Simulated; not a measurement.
# TaCuN2: the cost of one run

Computed with an electronic-structure code (DFT PBEsol, scalar-relativistic, unless a step's input says otherwise).

7 further runs of the same task are left out: 7 that didn't finish. Runs told in other sessions of the task aren't counted.

## 1. The system as given

The structure is trigonal, space group R-3m (No. 166). Conventional cell: a = 3.136 Å, b = 3.136 Å, c = 17.438 Å, α = 90.00°, β = 90.00°, γ = 120.00°. Ta (site symmetry -3m) has 6 N at 1.99 Å in its first shell of neighbours. Around Cu (site symmetry -3m) lie 2 N at 2.08 Å. N (site symmetry 3m) has 3 Ta at 1.99 Å and 1 Cu at 2.08 Å in its first shell of neighbours.

Coordinates:

```
Ta Cu N
1.0
     1.56800    0.90529    5.81267
    -1.56800    0.90529    5.81267
     0.00000   -1.81057    5.81267
Ta Cu N
1 1 2
Direct
  0.50000 0.50000 0.50000
  0.00000 0.00000 0.00000
  0.11900 0.11900 0.11900
  0.88100 0.88100 0.88100
```

Atoms are numbered in the order of the input: Ta1, Cu2, N3, N4.

## 2. The deformed structure

Space group R-3m before, P-1 after.

## 3. Frozen-core PAW

Contents of input.yaml:

```yaml
crystal:
  lattice:
    - [1.5344111595, 0.8683824091, 5.8003035665]
    - [-1.6015907171, 0.8840624185, 5.8159835759]
    - [-0.0200104924, -1.8396348776, 5.8217228576]
  atoms:
    - { symbol: Ta, position: [0.5, 0.5, 0.5] }
    - { symbol: Cu, position: [0.0, 0.0, 0.0] }
    - { symbol: "N", position: [0.119, 0.119, 0.119] }
    - { symbol: "N", position: [0.881, 0.881, 0.881] }
kpoints:
  mp_grid: { grid: [12, 12, 12] }
scf:
  occupations: { method: fermi_dirac, width: 0.05 }
hamiltonian:
  xc: pbesol
  pseudopotentials: { kind: paw }
output:
  forces: true
  stress: true
  eigenvalues: true
  efg: { contact_densities: true }
```

Run with:

```console
$ dft run input.yaml --threads 1 --pin off --max-ram 4096MiB --backend cpu --events-out ev --progress --plain --runs-dir out
```

What time and memory should one allow on 1 thread of Intel Xeon 6975P-C (Granite Rapids), shared host?

About 25 s, with a peak of 1.1 GiB.
